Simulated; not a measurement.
# Alloy of InAs and AlAs (40 of 64 In sites exchanged), 128 atoms, part 2 of 2

PAW. The steps go on from the part before.

## Step 3: HSE06 single point

in.yaml

```yaml
crystal:
  lattice:
    - [0.000000, 11.644167, 11.644167]
    - [11.644167, 0.000000, 11.644167]
    - [11.644167, 11.644167, 0.000000]
  atoms:
    - { symbol: Al, position: [0.997359, 0.997541, 0.003746] }
    - { symbol: Al, position: [0.001667, 0.502106, 0.997779] }
    - { symbol: Al, position: [0.997687, 0.995318, 0.501301] }
    - { symbol: Al, position: [0.499913, 0.006021, 0.496018] }
    - { symbol: Al, position: [0.747478, 0.247682, 0.250660] }
    - { symbol: Al, position: [0.004418, 0.499725, 0.496130] }
    - { symbol: Al, position: [0.251233, 0.252015, 0.747992] }
    - { symbol: Al, position: [0.751716, 0.753267, 0.244449] }
    - { symbol: Al, position: [0.747340, 0.248738, 0.750940] }
    - { symbol: Al, position: [0.247101, 0.745400, 0.751919] }
    - { symbol: Al, position: [0.993349, 0.999494, 0.251290] }
    - { symbol: Al, position: [0.247415, 0.255536, 0.993844] }
    - { symbol: Al, position: [0.506118, 0.997625, 0.250381] }
    - { symbol: Al, position: [0.001138, 0.504425, 0.247892] }
    - { symbol: Al, position: [0.251014, 0.252278, 0.500866] }
    - { symbol: Al, position: [0.499314, 0.495016, 0.252434] }
    - { symbol: Al, position: [0.755162, 0.749605, 0.999660] }
    - { symbol: Al, position: [0.245378, 0.747124, 0.504313] }
    - { symbol: Al, position: [0.497363, 0.498041, 0.751504] }
    - { symbol: Al, position: [0.999519, 0.249457, 0.002628] }
    - { symbol: Al, position: [0.749648, 0.999637, 0.249344] }
    - { symbol: Al, position: [0.998409, 0.747450, 0.001214] }
    - { symbol: Al, position: [0.000245, 0.250496, 0.499908] }
    - { symbol: Al, position: [0.247776, 0.498856, 0.252720] }
    - { symbol: Al, position: [0.249103, 0.001143, 0.748188] }
    - { symbol: Al, position: [0.497700, 0.249895, 0.497835] }
    - { symbol: Al, position: [0.752063, 0.999722, 0.749749] }
    - { symbol: Al, position: [0.001777, 0.751622, 0.497078] }
    - { symbol: Al, position: [0.249718, 0.499940, 0.751169] }
    - { symbol: Al, position: [0.749597, 0.497165, 0.750231] }
    - { symbol: Al, position: [0.752593, 0.996516, 0.000852] }
    - { symbol: Al, position: [0.245681, 0.501126, 0.998018] }
    - { symbol: Al, position: [0.499965, 0.247484, 0.255812] }
    - { symbol: Al, position: [0.752515, 0.497692, 0.001475] }
    - { symbol: Al, position: [0.751175, 0.002372, 0.495662] }
    - { symbol: Al, position: [0.997504, 0.750057, 0.249247] }
    - { symbol: Al, position: [0.249071, 0.497821, 0.499746] }
    - { symbol: Al, position: [0.501842, 0.748784, 0.251116] }
    - { symbol: Al, position: [0.497384, 0.251874, 0.748971] }
    - { symbol: Al, position: [0.001927, 0.750618, 0.749865] }
    - { symbol: In, position: [0.503878, 0.001716, 0.000450] }
    - { symbol: In, position: [0.250467, 0.254938, 0.250225] }
    - { symbol: In, position: [0.499332, 0.499459, 0.002256] }
    - { symbol: In, position: [0.247562, 0.746721, 0.256830] }
    - { symbol: In, position: [0.493637, 0.500336, 0.501973] }
    - { symbol: In, position: [0.754610, 0.749370, 0.751529] }
    - { symbol: In, position: [0.752665, 0.248424, 0.002495] }
    - { symbol: In, position: [0.244470, 0.749181, 0.000177] }
    - { symbol: In, position: [0.998295, 0.999404, 0.751253] }
    - { symbol: In, position: [0.499929, 0.006787, 0.744524] }
    - { symbol: In, position: [0.749302, 0.245293, 0.504311] }
    - { symbol: In, position: [0.002057, 0.501259, 0.749785] }
    - { symbol: In, position: [0.754096, 0.753123, 0.496449] }
    - { symbol: In, position: [0.248638, 0.999120, 0.253141] }
    - { symbol: In, position: [0.499303, 0.252035, 0.997282] }
    - { symbol: In, position: [0.503854, 0.747615, 0.004967] }
    - { symbol: In, position: [0.750059, 0.504155, 0.244676] }
    - { symbol: In, position: [0.497372, 0.752510, 0.498417] }
    - { symbol: In, position: [0.243942, 0.005981, 0.998732] }
    - { symbol: In, position: [0.000136, 0.250240, 0.248455] }
    - { symbol: In, position: [0.249881, 0.000265, 0.502968] }
    - { symbol: In, position: [0.001654, 0.251470, 0.748007] }
    - { symbol: In, position: [0.754282, 0.499649, 0.501800] }
    - { symbol: In, position: [0.497325, 0.749808, 0.748627] }
    - { symbol: As, position: [0.049127, 0.065607, 0.067930] }
    - { symbol: As, position: [0.571202, 0.058632, 0.069186] }
    - { symbol: As, position: [0.061165, 0.562534, 0.063245] }
    - { symbol: As, position: [0.055622, 0.067566, 0.555170] }
    - { symbol: As, position: [0.316941, 0.315738, 0.317861] }
    - { symbol: As, position: [0.569903, 0.554160, 0.070631] }
    - { symbol: As, position: [0.567394, 0.066890, 0.550055] }
    - { symbol: As, position: [0.806430, 0.310164, 0.310493] }
    - { symbol: As, position: [0.065141, 0.566148, 0.552847] }
    - { symbol: As, position: [0.318978, 0.805202, 0.321471] }
    - { symbol: As, position: [0.312809, 0.314101, 0.809875] }
    - { symbol: As, position: [0.560357, 0.559445, 0.569881] }
    - { symbol: As, position: [0.814241, 0.815914, 0.302470] }
    - { symbol: As, position: [0.806463, 0.314922, 0.808223] }
    - { symbol: As, position: [0.303624, 0.817686, 0.805389] }
    - { symbol: As, position: [0.817889, 0.816364, 0.816791] }
    - { symbol: As, position: [0.054330, 0.054996, 0.318153] }
    - { symbol: As, position: [0.304354, 0.318970, 0.055483] }
    - { symbol: As, position: [0.563885, 0.062595, 0.312253] }
    - { symbol: As, position: [0.816834, 0.314979, 0.067318] }
    - { symbol: As, position: [0.062443, 0.564716, 0.311363] }
    - { symbol: As, position: [0.310967, 0.812513, 0.063669] }
    - { symbol: As, position: [0.066629, 0.056845, 0.819863] }
    - { symbol: As, position: [0.311608, 0.313506, 0.563593] }
    - { symbol: As, position: [0.555398, 0.566864, 0.307531] }
    - { symbol: As, position: [0.814915, 0.811959, 0.060601] }
    - { symbol: As, position: [0.569330, 0.069558, 0.806434] }
    - { symbol: As, position: [0.818709, 0.305543, 0.569037] }
    - { symbol: As, position: [0.066439, 0.567388, 0.815014] }
    - { symbol: As, position: [0.303033, 0.805860, 0.569811] }
    - { symbol: As, position: [0.566335, 0.555370, 0.807227] }
    - { symbol: As, position: [0.820024, 0.819803, 0.557370] }
    - { symbol: As, position: [0.064462, 0.317353, 0.052941] }
    - { symbol: As, position: [0.323795, 0.060817, 0.309484] }
    - { symbol: As, position: [0.559484, 0.307254, 0.074568] }
    - { symbol: As, position: [0.809703, 0.062943, 0.311344] }
    - { symbol: As, position: [0.050978, 0.814265, 0.066106] }
    - { symbol: As, position: [0.067746, 0.314868, 0.552415] }
    - { symbol: As, position: [0.315153, 0.551776, 0.315716] }
    - { symbol: As, position: [0.571972, 0.807824, 0.069101] }
    - { symbol: As, position: [0.306195, 0.069673, 0.804700] }
    - { symbol: As, position: [0.554572, 0.305840, 0.567088] }
    - { symbol: As, position: [0.817925, 0.570137, 0.306471] }
    - { symbol: As, position: [0.802793, 0.065162, 0.817195] }
    - { symbol: As, position: [0.061549, 0.810922, 0.563756] }
    - { symbol: As, position: [0.312761, 0.561056, 0.813361] }
    - { symbol: As, position: [0.560369, 0.824582, 0.556288] }
    - { symbol: As, position: [0.806768, 0.554386, 0.818617] }
    - { symbol: As, position: [0.309482, 0.073415, 0.058945] }
    - { symbol: As, position: [0.814849, 0.053860, 0.065010] }
    - { symbol: As, position: [0.055155, 0.320947, 0.317610] }
    - { symbol: As, position: [0.304561, 0.554527, 0.068829] }
    - { symbol: As, position: [0.315342, 0.068361, 0.565094] }
    - { symbol: As, position: [0.562874, 0.311131, 0.313757] }
    - { symbol: As, position: [0.818599, 0.566615, 0.049499] }
    - { symbol: As, position: [0.814841, 0.050759, 0.566662] }
    - { symbol: As, position: [0.052174, 0.815300, 0.313894] }
    - { symbol: As, position: [0.068803, 0.307339, 0.819250] }
    - { symbol: As, position: [0.298778, 0.563909, 0.567665] }
    - { symbol: As, position: [0.567595, 0.813686, 0.303672] }
    - { symbol: As, position: [0.563967, 0.315444, 0.802062] }
    - { symbol: As, position: [0.822091, 0.559016, 0.568556] }
    - { symbol: As, position: [0.064117, 0.803658, 0.817002] }
    - { symbol: As, position: [0.561995, 0.813784, 0.812652] }
kpoints:
  mp_grid: { grid: [1, 1, 1] }
hamiltonian:
  xc: hse06
scf:
  occupations: { method: fermi_dirac, width: 0.01 }
output:
  forces: true
  eigenvalues: true
  populations: true
  eigenstates: { kpoints: [[0, 0, 0]], e_range: [-6.0, 6.0], localisation: true }
```

Run with:

```console
dft run in.yaml --threads 8 --pin off --max-ram 118750MiB --runs-dir r --events-out ev --progress --plain --backend cuda --devices 0, --max-vram 170GiB
```

Only the run's report was kept, not its log:

```tsv
item	value
plane waves	61719
k points	1
bands	836
electrons	1392
SCF iterations	22
outer exchange loops	2
free energy (eV)	-466876.9531
E at zero smearing (eV)	-466876.9531
Fermi energy (eV)	7.493
largest force (eV/Å)	0.120 on atom 112
```

It took 2.5 min on 1 × NVIDIA GB200 with 8 threads of Arm Neoverse-V2, shared host; peak host memory 14 GiB.

Spacing of the frontier levels at the Γ point alone: 1.86 eV (6.563 to 8.423 eV).

The states next to the gap (eigenstates.tsv), from the top filled level:

```tsv
level (eV)	spin	filling	atoms sharing it	main element	its share	largest atom
-0.35	both	2.00	54.9	As	0.74	–
-0.06	both	2.00	91.8	As	0.76	–
-0.04	both	2.00	88.8	As	0.76	–
0.00	both	2.00	84.0	As	0.76	–
1.86	both	0.00	124.4	As	0.44	–
2.04	both	0.00	111.7	Al	0.45	–
2.06	both	0.00	113.2	Al	0.43	–
2.07	both	0.00	112.1	Al	0.45	–
```

The largest force by HSE06 is 0.12 eV/Å, on As112: the geometry is not this level's minimum.

## Step 4: Outcome

The summary covers parts 1 to 2. Changes of volume or cell count from the first structure of part 1.

```
             level           time   k points  top filled to lowest empty (eV)
PBEsol, relaxation     11 s (GPU)  (½, ½, ½)                             1.72
             HSE06  2.5 min (GPU)          Γ                             1.86
```

| quantity | value |
| --- | --- |
| relaxation | 7 recorded steps, 6.30 eV gained |
| largest shift | 0.24 Å (As104) |
| relaxed cell | a = 16.467 Å, b = 16.467 Å, c = 16.467 Å, α = 60.00°, β = 60.00°, γ = 60.00° |
| mean bonds | Al–As 2.469, As–In 2.614 Å |

**Reading.** Relaxation gains 6.30 eV, with shifts up to 0.24 Å (As104), while the volume changes by -0.5 %. The mean lengths of the listed bonds run from Al–As 2.47 Å to As–In 2.61 Å. The relaxation ran on other k points, so part of any difference from the later rows can come from the mesh. Spin–orbit coupling is left out, which matters for the band edges of the heavier elements here. With one k point the spacing samples only the states that fold onto it, so it can exceed the gap over the zone.
